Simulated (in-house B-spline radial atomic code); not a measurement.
# Hs⁹⁺: excited configurations

How much energy does it take to promote electrons of Hs⁹⁺ to other shells? Each configuration is solved by itself and compared with the reference.

Method: Dirac-Hartree-Fock, average of configuration, Fermi nucleus, basis-set limit. Code: in-house B-spline radial atomic code version 1.

### Step 1. Starting point

* element: hassium (Z = 108)
* charge: +9
* electrons: 99
* configuration: [Rn] 5f13
* Hamiltonian: Dirac-Coulomb
* nucleus: Fermi, rms radius 5.967 fm

The outer shells:

[Rn] 5f13
```
[Rn] core
5f [↑↓][↑↓][↑↓][↑↓][↑↓][↑↓][↑ ]
```

The boxes draw the filling by Hund's rule, which heavy ions in jj coupling don't follow; these runs average over all states of the configuration.

Settings of the run:

```ini
Z = 108
electrons = 99.0
configuration = [Rn] 5f13
hamiltonian = dirac
method = hf
spin_polarised = False
nucleus = fermi
rms_radius = 5.966643181944908
mass_number = 269
atomic_mass = 269.133649
speed_of_light = 137.035999084
```

This reference run was done before. Its total energy is -42818.458427 hartree, and its levels are (the highest eight at most):

```csv
orbital,occupation,energy (eV),<r> (bohr)
5p3/2,4,-545.95,0.5817
5d3/2,4,-392.57,0.6222
5d5/2,6,-367.80,0.6474
6s1/2,2,-246.32,1.008
6p1/2,2,-206.58,1.067
5f5/2,5.57143,-187.61,0.7635
5f7/2,7.42857,-182.77,0.7803
6p3/2,4,-168.53,1.249
```

### Step 2. Configuration [Xe] 4f14 5d10 5f13 6s2 6p5 8g1

The settings differ from step 1 so:

```diff
@@ -2,3 +2,3 @@
 electrons = 99.0
-configuration = [Rn] 5f13
+configuration = [Xe] 4f14 5d10 5f13 6s2 6p5 8g1
 hamiltonian = dirac
```

Results of the run (chosen fields of its result record, rounded):

```text
status: converged
iterations: 10
energy [hartree]: {"total": -42812.6869923, "kinetic": 58727.07006, "nuclear": -115843.007847, "coulomb": 14926.0627654, "exact_exchange": -622.811970468}
breit [hartree]: {"gaunt": 76.80591, "retardation": -7.862596, "frequency_dependence": -2.164795}
qed [hartree]: {"self_energy": 71.52608, "uehling": -23.73455, "wichmann_kroll": 1.466164}
recoil [hartree]: 0.0441652
total_with_corrections [hartree]: -42696.6066142
orbitals [hartree, bohr; first row names the columns]:
  - ["name", "occ", "eps", "<r>"]
  - ["1s1/2", 2.0, -6417.6665, 0.010518]
  - ["2s1/2", 2.0, -1293.6303, 0.043178]
  - ["2p1/2", 2.0, -1255.3283, 0.033924]
  - ["2p3/2", 4.0, -930.52357, 0.046567]
  - ["3s1/2", 2.0, -350.69851, 0.11381]
  - ["3p1/2", 2.0, -332.75838, 0.10572]
  - ["3p3/2", 4.0, -254.30011, 0.12818]
  - ["3d3/2", 4.0, -226.85405, 0.10963]
  - ["3d5/2", 6.0, -212.91897, 0.11587]
  - ["4s1/2", 2.0, -103.8184, 0.24459]
  - ["4p1/2", 2.0, -95.210922, 0.24066]
  - ["4p3/2", 4.0, -72.972853, 0.28125]
  - ["4d3/2", 4.0, -59.622499, 0.27342]
  - ["4d5/2", 6.0, -55.874505, 0.28465]
  - ["5s1/2", 2.0, -30.574802, 0.49085]
  - ["5p1/2", 2.0, -26.760437, 0.50189]
  - ["5p3/2", 4.0, -20.639834, 0.58229]
  - ["4f5/2", 6.0, -38.345648, 0.26495]
  - ["4f7/2", 8.0, -37.273956, 0.27021]
  - ["5d3/2", 4.0, -15.00344, 0.62119]
  - ["5d5/2", 6.0, -14.093701, 0.64639]
  - ["5f5/2", 5.5714, -7.4586648, 0.75879]
  - ["5f7/2", 7.4286, -7.2814402, 0.77498]
  - ["6s1/2", 2.0, -9.5256407, 1.0005]
  - ["6p1/2", 1.6667, -8.094992, 1.0583]
  - ["6p3/2", 3.3333, -6.6717655, 1.2327]
  - ["8g7/2", 0.44444, -0.86077132, 7.5035]
  - ["8g9/2", 0.55556, -0.86067266, 7.5107]
sum_r [bohr^k]: {"-1": 1073.228, "1": 47.13908, "2": 94.31556}
energy_minus_base [hartree]: 5.77143446
energy_minus_base_with_corrections [hartree]: 5.75839729
```

It took 2.1 s on 1 thread, shared host.

energy_minus_base is the energy less that of the reference run.

### Step 3. [Xe] 4f14 5d10 5f13 6s2 6p5 7f1

The settings differ from step 2 so:

```diff
@@ -2,3 +2,3 @@
 electrons = 99.0
-configuration = [Xe] 4f14 5d10 5f13 6s2 6p5 8g1
+configuration = [Xe] 4f14 5d10 5f13 6s2 6p5 7f1
 hamiltonian = dirac
```

Main fields:

```text
status: converged
iterations: 10
energy [hartree]: {"total": -42813.6375347, "kinetic": 58727.9768734, "nuclear": -115858.449255, "coulomb": 14939.6603343, "exact_exchange": -622.825487358}
breit [hartree]: {"gaunt": 76.80611, "retardation": -7.862634, "frequency_dependence": -2.164775}
qed [hartree]: {"self_energy": 71.52594, "uehling": -23.73452, "wichmann_kroll": 1.466162}
recoil [hartree]: 0.04416739
total_with_corrections [hartree]: -42697.5570769
orbitals [hartree, bohr; first row names the columns]:
  - ["name", "occ", "eps", "<r>"]
  - ["1s1/2", 2.0, -6417.5232, 0.010518]
  - ["2s1/2", 2.0, -1293.4862, 0.043178]
  - ["2p1/2", 2.0, -1255.1844, 0.033924]
  - ["2p3/2", 4.0, -930.3794, 0.046567]
  - ["3s1/2", 2.0, -350.55457, 0.11381]
  - ["3p1/2", 2.0, -332.61438, 0.10572]
  - ["3p3/2", 4.0, -254.1566, 0.12818]
  - ["3d3/2", 4.0, -226.71026, 0.10963]
  - ["3d5/2", 6.0, -212.77527, 0.11587]
  - ["4s1/2", 2.0, -103.6781, 0.24459]
  - ["4p1/2", 2.0, -95.070545, 0.24067]
  - ["4p3/2", 4.0, -72.833482, 0.28126]
  - ["4d3/2", 4.0, -59.482929, 0.27343]
  - ["4d5/2", 6.0, -55.73519, 0.28466]
  - ["5s1/2", 2.0, -30.439421, 0.49087]
  - ["5p1/2", 2.0, -26.625266, 0.50191]
  - ["5p3/2", 4.0, -20.505506, 0.58231]
  - ["4f5/2", 6.0, -38.205835, 0.26496]
  - ["4f7/2", 8.0, -37.134278, 0.27022]
  - ["5d3/2", 4.0, -14.869337, 0.62121]
  - ["5d5/2", 6.0, -13.959733, 0.6464]
  - ["5f5/2", 5.5714, -7.3246321, 0.75878]
  - ["5f7/2", 7.4286, -7.1474804, 0.77497]
  - ["6s1/2", 2.0, -9.39231, 1.0006]
  - ["6p1/2", 1.6667, -7.9620504, 1.0586]
  - ["6p3/2", 3.3333, -6.5399605, 1.2333]
  - ["7f5/2", 0.42857, -1.8170673, 3.5887]
  - ["7f7/2", 0.57143, -1.8070821, 3.6141]
sum_r [bohr^k]: {"-1": 1073.371, "1": 43.23805, "2": 43.56294}
energy_minus_base [hartree]: 4.82089209
energy_minus_base_with_corrections [hartree]: 4.80793462
```

Wall time 1.8 s (1 thread, shared host).

### Step 4. [Rn] 5f12 9p1

The settings differ from step 3 so:

```diff
@@ -2,3 +2,3 @@
 electrons = 99.0
-configuration = [Xe] 4f14 5d10 5f13 6s2 6p5 7f1
+configuration = [Rn] 5f12 9p1
 hamiltonian = dirac
```

Main fields:

```text
status: converged
iterations: 10
energy [hartree]: {"total": -42813.187503, "kinetic": 58730.9972122, "nuclear": -115829.471208, "coulomb": 14907.5555886, "exact_exchange": -622.269095793}
breit [hartree]: {"gaunt": 76.82836, "retardation": -7.865766, "frequency_dependence": -2.166059}
qed [hartree]: {"self_energy": 71.53191, "uehling": -23.73571, "wichmann_kroll": 1.466249}
recoil [hartree]: 0.04416876
total_with_corrections [hartree]: -42697.0843467
orbitals [hartree, bohr; first row names the columns]:
  - ["name", "occ", "eps", "<r>"]
  - ["1s1/2", 2.0, -6417.8107, 0.010518]
  - ["2s1/2", 2.0, -1293.8205, 0.043179]
  - ["2p1/2", 2.0, -1255.5099, 0.033925]
  - ["2p3/2", 4.0, -930.71863, 0.046568]
  - ["3s1/2", 2.0, -350.92744, 0.11381]
  - ["3p1/2", 2.0, -332.98554, 0.10572]
  - ["3p3/2", 4.0, -254.52988, 0.12818]
  - ["3d3/2", 4.0, -227.07802, 0.10963]
  - ["3d5/2", 6.0, -213.14477, 0.11587]
  - ["4s1/2", 2.0, -104.04521, 0.24457]
  - ["4p1/2", 2.0, -95.438375, 0.24064]
  - ["4p3/2", 4.0, -73.196578, 0.28122]
  - ["4d3/2", 4.0, -59.843108, 0.27339]
  - ["4d5/2", 6.0, -56.094405, 0.28461]
  - ["5s1/2", 2.0, -30.780081, 0.49029]
  - ["5p1/2", 2.0, -26.959992, 0.50079]
  - ["5p3/2", 4.0, -20.817305, 0.58029]
  - ["4f5/2", 6.0, -38.563929, 0.26491]
  - ["4f7/2", 8.0, -37.492027, 0.27017]
  - ["5d3/2", 4.0, -15.152904, 0.61956]
  - ["5d5/2", 6.0, -14.23535, 0.64432]
  - ["6s1/2", 2.0, -9.6613147, 0.99584]
  - ["6p1/2", 2.0, -8.1718788, 1.0516]
  - ["6p3/2", 4.0, -6.7102609, 1.224]
  - ["5f5/2", 5.1429, -7.5969002, 0.75223]
  - ["5f7/2", 6.8571, -7.4149943, 0.76784]
  - ["9p1/2", 0.33333, -1.4766753, 5.0408]
  - ["9p3/2", 0.66667, -1.3767706, 5.4102]
sum_r [bohr^k]: {"-1": 1073.103, "1": 45.15346, "2": 60.56167}
energy_minus_base [hartree]: 5.27092373
energy_minus_base_with_corrections [hartree]: 5.28066477
```

It took 1.8 s on 1 thread, shared host.

### Step 5. Configuration [Xe] 4f14 5d10 5f13 6s2 6p5 10f1

The settings differ from step 4 so:

```diff
@@ -2,3 +2,3 @@
 electrons = 99.0
-configuration = [Rn] 5f12 9p1
+configuration = [Xe] 4f14 5d10 5f13 6s2 6p5 10f1
 hamiltonian = dirac
```

Main fields:

```text
status: converged
iterations: 10
energy [hartree]: {"total": -42812.5541472, "kinetic": 58726.9651805, "nuclear": -115837.110588, "coulomb": 14920.387337, "exact_exchange": -622.796076528}
breit [hartree]: {"gaunt": 76.80638, "retardation": -7.862664, "frequency_dependence": -2.164803}
qed [hartree]: {"self_energy": 71.52613, "uehling": -23.73457, "wichmann_kroll": 1.466165}
recoil [hartree]: 0.04416549
total_with_corrections [hartree]: -42696.4733408
orbitals [hartree, bohr; first row names the columns]:
  - ["name", "occ", "eps", "<r>"]
  - ["1s1/2", 2.0, -6417.7213, 0.010518]
  - ["2s1/2", 2.0, -1293.6853, 0.043178]
  - ["2p1/2", 2.0, -1255.3832, 0.033924]
  - ["2p3/2", 4.0, -930.57859, 0.046567]
  - ["3s1/2", 2.0, -350.75435, 0.11381]
  - ["3p1/2", 2.0, -332.8141, 0.10572]
  - ["3p3/2", 4.0, -254.35626, 0.12818]
  - ["3d3/2", 4.0, -226.90988, 0.10963]
  - ["3d5/2", 6.0, -212.9749, 0.11587]
  - ["4s1/2", 2.0, -103.87677, 0.24459]
  - ["4p1/2", 2.0, -95.269202, 0.24067]
  - ["4p3/2", 4.0, -73.031746, 0.28126]
  - ["4d3/2", 4.0, -59.681194, 0.27343]
  - ["4d5/2", 6.0, -55.933359, 0.28465]
  - ["5s1/2", 2.0, -30.635586, 0.49085]
  - ["5p1/2", 2.0, -26.821159, 0.50188]
  - ["5p3/2", 4.0, -20.700502, 0.58227]
  - ["4f5/2", 6.0, -38.404117, 0.26495]
  - ["4f7/2", 8.0, -37.332514, 0.27021]
  - ["5d3/2", 4.0, -15.063673, 0.62114]
  - ["5d5/2", 6.0, -14.153814, 0.64632]
  - ["5f5/2", 5.5714, -7.5170724, 0.75841]
  - ["5f7/2", 7.4286, -7.339731, 0.77456]
  - ["6s1/2", 2.0, -9.5822088, 1.0]
  - ["6p1/2", 1.6667, -8.1504832, 1.0577]
  - ["6p3/2", 3.3333, -6.7246575, 1.2316]
  - ["10f5/2", 0.42857, -0.72922102, 9.7278]
  - ["10f7/2", 0.57143, -0.72648685, 9.7679]
sum_r [bohr^k]: {"-1": 1073.174, "1": 49.37105, "2": 135.5199}
energy_minus_base [hartree]: 5.90427958
energy_minus_base_with_corrections [hartree]: 5.8916707
```

It took 2 s on 1 thread, shared host.

### Step 6. Configuration [Xe] 4f14 5d10 5f13 6s2 6p5 7s1

The settings differ from step 5 so:

```diff
@@ -2,3 +2,3 @@
 electrons = 99.0
-configuration = [Xe] 4f14 5d10 5f13 6s2 6p5 10f1
+configuration = [Xe] 4f14 5d10 5f13 6s2 6p5 7s1
 hamiltonian = dirac
```

Main fields:

```text
status: converged
iterations: 10
energy [hartree]: {"total": -42815.8084228, "kinetic": 58731.8729516, "nuclear": -115885.23471, "coulomb": 14960.4703751, "exact_exchange": -622.917039065}
breit [hartree]: {"gaunt": 76.8106, "retardation": -7.863145, "frequency_dependence": -2.164568}
qed [hartree]: {"self_energy": 71.53209, "uehling": -23.73678, "wichmann_kroll": 1.466288}
recoil [hartree]: 0.0441667
total_with_corrections [hartree]: -42699.7197649
orbitals [hartree, bohr; first row names the columns]:
  - ["name", "occ", "eps", "<r>"]
  - ["1s1/2", 2.0, -6417.2941, 0.010518]
  - ["2s1/2", 2.0, -1293.267, 0.043178]
  - ["2p1/2", 2.0, -1254.9619, 0.033925]
  - ["2p3/2", 4.0, -930.1593, 0.046567]
  - ["3s1/2", 2.0, -350.34143, 0.11381]
  - ["3p1/2", 2.0, -332.39914, 0.10572]
  - ["3p3/2", 4.0, -253.94194, 0.12818]
  - ["3d3/2", 4.0, -226.49484, 0.10963]
  - ["3d5/2", 6.0, -212.56006, 0.11587]
  - ["4s1/2", 2.0, -103.46689, 0.24459]
  - ["4p1/2", 2.0, -94.857146, 0.24067]
  - ["4p3/2", 4.0, -72.620358, 0.28127]
  - ["4d3/2", 4.0, -59.26932, 0.27343]
  - ["4d5/2", 6.0, -55.521652, 0.28466]
  - ["5s1/2", 2.0, -30.23195, 0.49082]
  - ["5p1/2", 2.0, -26.414158, 0.50194]
  - ["5p3/2", 4.0, -20.295632, 0.58243]
  - ["4f5/2", 6.0, -37.991923, 0.26496]
  - ["4f7/2", 8.0, -36.920349, 0.27022]
  - ["5d3/2", 4.0, -14.659143, 0.62138]
  - ["5d5/2", 6.0, -13.750019, 0.6466]
  - ["5f5/2", 5.5714, -7.1166468, 0.75971]
  - ["5f7/2", 7.4286, -6.9397606, 0.77602]
  - ["6s1/2", 2.0, -9.203094, 1.0009]
  - ["6p1/2", 1.6667, -7.7663787, 1.0609]
  - ["6p3/2", 3.3333, -6.3547118, 1.2406]
  - ["7s1/2", 1.0, -3.9859306, 1.9539]
sum_r [bohr^k]: {"-1": 1073.619, "1": 41.63267, "2": 33.32921}
energy_minus_base [hartree]: 2.65000399
energy_minus_base_with_corrections [hartree]: 2.6452466
```

Wall time 1.6 s (1 thread, shared host).

### Step 7. Configuration [Xe] 4f13 5d10 5f13 6s2 6p6 9g1

The settings differ from step 6 so:

```diff
@@ -2,3 +2,3 @@
 electrons = 99.0
-configuration = [Xe] 4f14 5d10 5f13 6s2 6p5 7s1
+configuration = [Xe] 4f13 5d10 5f13 6s2 6p6 9g1
 hamiltonian = dirac
```

Main fields:

```text
status: converged
iterations: 13
energy [hartree]: {"total": -42782.7301841, "kinetic": 58705.4860646, "nuclear": -115693.922177, "coulomb": 14824.7362161, "exact_exchange": -619.030287722}
breit [hartree]: {"gaunt": 76.81629, "retardation": -7.86653, "frequency_dependence": -2.167379}
qed [hartree]: {"self_energy": 71.54376, "uehling": -23.73864, "wichmann_kroll": 1.466429}
recoil [hartree]: 0.04417816
total_with_corrections [hartree]: -42666.6320813
orbitals [hartree, bohr; first row names the columns]:
  - ["name", "occ", "eps", "<r>"]
  - ["1s1/2", 2.0, -6419.0988, 0.010518]
  - ["2s1/2", 2.0, -1295.1789, 0.04318]
  - ["2p1/2", 2.0, -1256.8505, 0.033926]
  - ["2p3/2", 4.0, -932.08485, 0.04657]
  - ["3s1/2", 2.0, -352.34438, 0.1138]
  - ["3p1/2", 2.0, -334.39818, 0.10571]
  - ["3p3/2", 4.0, -255.92444, 0.12814]
  - ["3d3/2", 4.0, -228.47502, 0.1096]
  - ["3d5/2", 6.0, -214.54047, 0.11583]
  - ["4s1/2", 2.0, -105.13551, 0.24408]
  - ["4p1/2", 2.0, -96.528463, 0.24009]
  - ["4p3/2", 4.0, -74.148345, 0.28035]
  - ["4d3/2", 4.0, -60.795186, 0.27232]
  - ["4d5/2", 6.0, -57.012571, 0.28342]
  - ["5s1/2", 2.0, -31.240168, 0.48755]
  - ["5p1/2", 2.0, -27.409768, 0.49764]
  - ["5p3/2", 4.0, -21.162436, 0.57635]
  - ["4f5/2", 5.5714, -37.985366, 0.25669]
  - ["4f7/2", 7.4286, -36.938467, 0.26218]
  - ["5d3/2", 4.0, -15.480956, 0.61398]
  - ["5d5/2", 6.0, -14.541842, 0.63848]
  - ["5f5/2", 5.5714, -9.4832019, 0.74671]
  - ["5f7/2", 7.4286, -9.2539877, 0.76182]
  - ["6s1/2", 2.0, -9.799544, 0.99067]
  - ["6p1/2", 2.0, -8.3026023, 1.0457]
  - ["6p3/2", 4.0, -6.8253988, 1.218]
  - ["9g7/2", 0.44444, -0.68334092, 9.7914]
  - ["9g9/2", 0.55556, -0.68292916, 9.8028]
sum_r [bohr^k]: {"-1": 1071.848, "1": 49.82824, "2": 139.784}
energy_minus_base [hartree]: 35.7282427
energy_minus_base_with_corrections [hartree]: 35.7329301
```

It took 2.5 s on 1 thread, shared host.

### Step 8. Energies above the reference

| net move | configuration | energy above the reference (eV) | with Breit, QED, recoil (eV) | largest <r> (bohr) |
| --- | --- | --- | --- | --- |
| 6p → 7s | [Xe] 4f14 5d10 5f13 6s2 6p5 7s1 | 72.110 | 71.981 | 1.95 |
| 6p → 7f | [Xe] 4f14 5d10 5f13 6s2 6p5 7f1 | 131.18 | 130.83 | 3.61 |
| 5f → 9p | [Rn] 5f12 9p1 | 143.43 | 143.69 | 5.41 |
| 6p → 8g | [Xe] 4f14 5d10 5f13 6s2 6p5 8g1 | 157.05 | 156.69 | 7.51 |
| 6p → 10f | [Xe] 4f14 5d10 5f13 6s2 6p5 10f1 | 160.66 | 160.32 | 9.77 |
| 4f → 9g | [Xe] 4f13 5d10 5f13 6s2 6p6 9g1 | 972.22 | 972.34 | 9.80 |

Quantum defects of the promoted electron, δ = n − ζ/√(−2ε) with ζ = 10 and ε its orbital energy in hartree:

| promotion | δ |
| --- | --- |
| 6p → 7s | 3.458 |
| 6p → 7f | 1.746 |
| 5f → 9p | 3.045 |
| 6p → 8g | 0.378 |
| 6p → 10f | 1.711 |
| 4f → 9g | 0.445 |

**Reading.** The lowest of them is 6p → 7s at 72.110 eV and the highest 4f → 9g at 972.22 eV. Koopmans' estimate of the ionisation threshold is 168.53 eV; 1 configuration exceeds it by over 2 % and could autoionise. Of those tabulated, the defect is largest for 7s (3.46) and least for 8g (0.38): low angular momentum penetrates the core, high angular momentum stays outside it. Two partly filled shells share a symmetry and can mix in the average, which may lower the energy, for: 6p → 7f; 6p → 10f; 4f → 9g. These are averages over configurations, without correlation, not spectroscopic levels.
